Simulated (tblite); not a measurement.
**One shape, several levels: doublet InNH4S+**

Aim: a comparison of 3 runs (GFN1-xTB, IPEA1-xTB, GFN2-xTB) of doublet InNH4S+. 

The calculation is run with tblite 0.8.0.

21 further runs of the same task are left out: 21 set aside as unsound or not needed.

## 1. Starting point

The species is InNH4S+ (7 atoms), meant as a doublet with charge +1. SMILES of the parent species: `[NH2][InH][SH]`. The shape comes from GFN2-xTB, which is rough for such elements, and wasn't checked as a minimum. This is one conformer, not always the lowest. That shape belongs to the parent species and isn't relaxed for this state.

Bond lengths: N1–In2 2.054 Å, In2–S3 2.402 Å, N1–H4 1.017 Å, N1–H5 1.014 Å, In2–H6 1.727 Å, S3–H7 1.328 Å. Angles: N1–In2–S3 109.6°, N1–In2–H6 124.6°, S3–In2–H6 125.5°, In2–N1–H4 111.5°, In2–N1–H5 114.8°, In2–S3–H7 87.3°, H4–N1–H5 106.3°.

## 2. Energy and gradient at GFN1-xTB (run 1)

The input, script.py:

```python
import json
import numpy as np
from ase import Atoms
from tblite.ase import TBLite
from ase.units import Hartree
from ase.units import Debye

molecule = Atoms(
    symbols=["N", "In", "S", "H", "H", "H", "H"],
    positions=[
        [-0.679620, 0.205890, -1.123500],
        [0.186120, 0.560180, 0.704840],
        [1.541160, -1.321650, 1.331670],
        [-1.205930, -0.664130, -1.124100],
        [-1.319630, 0.926890, -1.438780],
        [0.087510, 2.055880, 1.561590],
        [1.390410, -1.763060, 0.088290],
    ],
)
start = molecule.get_positions()

molecule.calc = TBLite(
    method="GFN1-xTB",
    charge=1,
    multiplicity=2,
    accuracy=0.1,
    spin_polarization=1.0,
)
print(f"Energy: {molecule.get_potential_energy() / Hartree:.6f} Eh")
print(f"Dipole: {np.linalg.norm(molecule.get_dipole_moment()) / Debye:.4f} D")
print("Charges:", np.round(molecule.get_charges(), 4))
print("Forces (eV/angstrom):")
for a, F in zip(molecule, molecule.get_forces()):
    print(f"{a.symbol:<2} {F[0]:11.6f} {F[1]:11.6f} {F[2]:11.6f}")
json.dump(dict(energy=molecule.get_potential_energy(), forces=molecule.get_forces().tolist(), dipole=molecule.get_dipole_moment().tolist(), charges=molecule.get_charges().tolist(),
               symbols=molecule.get_chemical_symbols(), start=start.tolist(), final=molecule.positions.tolist()), open("results.json", "w"))
```

Launch:

```sh
$ python script.py
```

Standard output:

```text
------------------------------------------------------------
  cycle        total energy    energy error   density error
------------------------------------------------------------
      1     -9.855367802548  -9.9164990E+00   3.9102300E-01
      2     -10.00339414181  -1.4802634E-01   2.0562664E-01
      3     -9.873483224991   1.2991092E-01   2.7041033E-01
      4     -10.07446483494  -2.0098161E-01   1.1517836E-01
      5     -10.09602864554  -2.1563811E-02   3.8181519E-02
      6     -10.08282906847   1.3199577E-02   7.8851955E-02
      7     -10.09839543811  -1.5566370E-02   1.5235203E-02
      8     -10.09861919390  -2.2375579E-04   1.3461407E-02
      9     -10.09897518931  -3.5599541E-04   6.0325026E-03
     10     -10.09907327757  -9.8088263E-05   7.0908518E-04
     11     -10.09907343641  -1.5884005E-07   6.8522217E-04
     12     -10.09907455988  -1.1234666E-06   2.5102554E-04
     13     -10.09907472942  -1.6953749E-07   6.5621805E-05
     14     -10.09907473863  -9.2137391E-09   3.1700512E-05
     15     -10.09907474136  -2.7334011E-09   3.2407107E-06
     16     -10.09907474139  -2.8860470E-11   2.1512453E-07
------------------------------------------------------------

 total:                                   0.008 sec
Energy: -10.099075 Eh
Dipole: 2.3626 D
Charges: [-0.3632  0.6825 -0.0615  0.2412  0.2485  0.0628  0.1897]
Forces (eV/angstrom):
N    -0.716620   -0.243881   -0.271541
In    0.587420    1.218751    1.588943
S    -0.168847   -0.135234   -0.311028
H     0.049641   -0.057939   -0.344630
H     0.015716    0.046651   -0.266522
H    -0.051595   -0.566630   -0.492520
H     0.284283   -0.261718    0.097298
```

It took 0.22 s on 1 thread of Intel Xeon at 2.70GHz, shared host.

## 3. Energy and forces at IPEA1-xTB (run 2)

The input, script.py:

```python
import json
import numpy as np
from ase import Atom, Atoms
from tblite.ase import TBLite
from ase.units import kJ, mol as mol_
from ase.units import Debye

molecule = Atoms([
    Atom("N", (-0.679620, 0.205890, -1.123500)),
    Atom("In", (0.186120, 0.560180, 0.704840)),
    Atom("S", (1.541160, -1.321650, 1.331670)),
    Atom("H", (-1.205930, -0.664130, -1.124100)),
    Atom("H", (-1.319630, 0.926890, -1.438780)),
    Atom("H", (0.087510, 2.055880, 1.561590)),
    Atom("H", (1.390410, -1.763060, 0.088290)),
])
start = molecule.get_positions()

molecule.calc = TBLite(
    method="IPEA1-xTB",
    charge=1,
    multiplicity=2,
    accuracy=0.1,
    spin_polarization=1.0,
)
print(f"E: {molecule.get_potential_energy() / (kJ / mol_):.6f} kJ/mol")
print(f"Dipole: {np.linalg.norm(molecule.get_dipole_moment()) / Debye:.4f} D")
print("Charges:", np.round(molecule.get_charges(), 4))
print("Forces (eV/angstrom):")
for a, F in zip(molecule, molecule.get_forces()):
    print(f"{a.symbol:<2} {F[0]:11.6f} {F[1]:11.6f} {F[2]:11.6f}")
json.dump(dict(energy=molecule.get_potential_energy(), forces=molecule.get_forces().tolist(), dipole=molecule.get_dipole_moment().tolist(), charges=molecule.get_charges().tolist(),
               symbols=molecule.get_chemical_symbols(), start=start.tolist(), final=molecule.positions.tolist()), open("results.json", "w"))
```

Launch:

```sh
$ python script.py
```

Standard output:

```text
------------------------------------------------------------
  cycle        total energy    energy error   density error
------------------------------------------------------------
      1     -10.25821293882  -1.0356928E+01   3.9882589E-01
      2     -10.37188887292  -1.1367593E-01   2.8732880E-01
      3     -10.59787209458  -2.2598322E-01   2.2963832E-01
      4     -10.72861426839  -1.3074217E-01   1.5388460E-01
      5     -10.71991136162   8.7029068E-03   1.4620295E-01
      6     -10.74520948476  -2.5298123E-02   1.1132709E-01
      7     -10.68878941465   5.6420070E-02   1.6568861E-01
      8     -10.77490835219  -8.6118938E-02   1.1546159E-02
      9     -10.76783658615   7.0717660E-03   5.1566900E-02
     10     -10.77452446101  -6.6878749E-03   1.5244049E-02
     11     -10.77516188731  -6.3742630E-04   1.2783248E-03
     12     -10.77516311614  -1.2288258E-06   7.3047557E-04
     13     -10.77516396644  -8.5030389E-07   4.5622547E-04
     14     -10.77516444508  -4.7864087E-07   1.7232123E-04
     15     -10.77516450540  -6.0313136E-08   6.5375228E-05
     16     -10.77516449442   1.0973814E-08   9.5808280E-05
     17     -10.77516451578  -2.1355339E-08   2.7156445E-05
     18     -10.77516451789  -2.1083846E-09   4.0995259E-06
     19     -10.77516451787   1.6354917E-11   4.7770736E-06
     20     -10.77516451793  -5.9179328E-11   3.9249842E-07
------------------------------------------------------------

 total:                                   0.015 sec
E: -28290.190549 kJ/mol
Dipole: 1.4954 D
Charges: [-0.2479  0.4159  0.0692  0.234   0.234   0.093   0.2017]
Forces (eV/angstrom):
N     0.096967   -0.083920    0.180706
In    0.452897    1.247556    1.226889
S    -0.012398   -0.390045   -0.261289
H    -0.266716   -0.407385   -0.354938
H    -0.397528    0.270903   -0.514126
H    -0.034445   -0.619856   -0.462147
H     0.161223   -0.017253    0.184904
```

It took 0.26 s on 1 thread of Intel Xeon at 2.70GHz, shared host.

## 4. Energy and forces at GFN2-xTB (run 3)

The input, run.py:

```python
import json
import numpy as np
from tblite.interface import Calculator

symbols = ["N", "In", "S", "H", "H", "H", "H"]
numbers = np.array([7, 49, 16, 1, 1, 1, 1])
positions = np.array([
    [-0.679620, 0.205890, -1.123500],
    [0.186120, 0.560180, 0.704840],
    [1.541160, -1.321650, 1.331670],
    [-1.205930, -0.664130, -1.124100],
    [-1.319630, 0.926890, -1.438780],
    [0.087510, 2.055880, 1.561590],
    [1.390410, -1.763060, 0.088290],
]) / 0.5291772

calc = Calculator("GFN2-xTB", numbers, positions, charge=1, uhf=1)
calc.set("verbosity", 0)
calc.set("accuracy", 0.1)
res = calc.singlepoint()

print(f"total energy: {res.get('energy'):.8f} Eh")
eps = np.atleast_2d(res.get("orbital-energies")) * 27.211386
occ = np.atleast_2d(res.get("orbital-occupations"))
filled = occ.sum(axis=0) if eps.shape[0] == 1 else occ[0]
homo = np.nonzero(filled > 0.5)[0].max()
print(f"HOMO {eps[0, homo]:.4f} eV")
if homo + 1 < eps.shape[1]:
    print(f"LUMO {eps[0, homo + 1]:.4f} eV, gap {eps[0, homo + 1] - eps[0, homo]:.4f} eV")
mu = res.get("dipole") * 2.541746
print(f"Dipole moment: {np.linalg.norm(mu):.4f} D, components " + " ".join(f"{c:.4f}" for c in mu))
q = res.get("charges")
g = res.get("gradient")
print("atom     charge      dE/dx        dE/dy        dE/dz   (Eh/bohr)")
for i, s in enumerate(symbols):
    print(f"{s:<2}{i + 1:<3} {q[i]:9.4f} {g[i, 0]:12.7f} {g[i, 1]:12.7f} {g[i, 2]:12.7f}")
print(f"gradient norm {np.linalg.norm(g):.6f} Eh/bohr")
out = {k: np.asarray(res.get(k)).tolist() for k in ("energy", "gradient", "charges", "dipole", "orbital-energies", "orbital-occupations")}
out.update(symbols=symbols, positions=(positions * 0.529177210903).tolist())
json.dump(out, open("results.json", "w"))
```

Launch:

```sh
$ python run.py
```

Standard output:

```text
total energy: -8.91735727 Eh
HOMO -16.6722 eV
LUMO -12.9874 eV, gap 3.6848 eV
Dipole moment: 2.0522 D, components 0.3645 -0.2072 2.0089
atom     charge      dE/dx        dE/dy        dE/dz   (Eh/bohr)
N 1     -0.3123    0.0057746    0.0018001   -0.0057171
In2      0.3524    0.0010708   -0.0175682   -0.0051347
S 3      0.1192   -0.0074617    0.0093120   -0.0085841
H 4      0.2354    0.0008365    0.0041357    0.0055550
H 5      0.2375   -0.0004807   -0.0025389    0.0056390
H 6      0.1350    0.0010218    0.0006796    0.0010818
H 7      0.2327   -0.0007612    0.0041797    0.0071601
gradient norm 0.027940 Eh/bohr
```

Run time: 0.14 s. Hardware: 1 thread of Intel Xeon at 2.70GHz, shared host.

## 5. All runs side by side

```csv
run,level,spin polarization,energy (Eh),largest force (eV/Å),wall time
1,GFN1-xTB,1,-10.099075,2.087,0.22 s
2,IPEA1-xTB,1,-10.775164,1.807,0.26 s
3,GFN2-xTB,–,-8.917357,0.943,0.14 s
```

## 6. Outcome

```
                                    quantity        value
                         run 3: total energy  -8.91736 Eh
run 3: HOMO energy (as the program lists it)    -16.67 eV
run 3: LUMO energy (as the program lists it)    -12.99 eV
             run 3: largest force on an atom   0.943 eV/Å
```

What this shows: Force-field and semi-empirical energies have zeros of their own, so their totals don't compare. All runs together took 0.62 s, the longest 0.26 s.
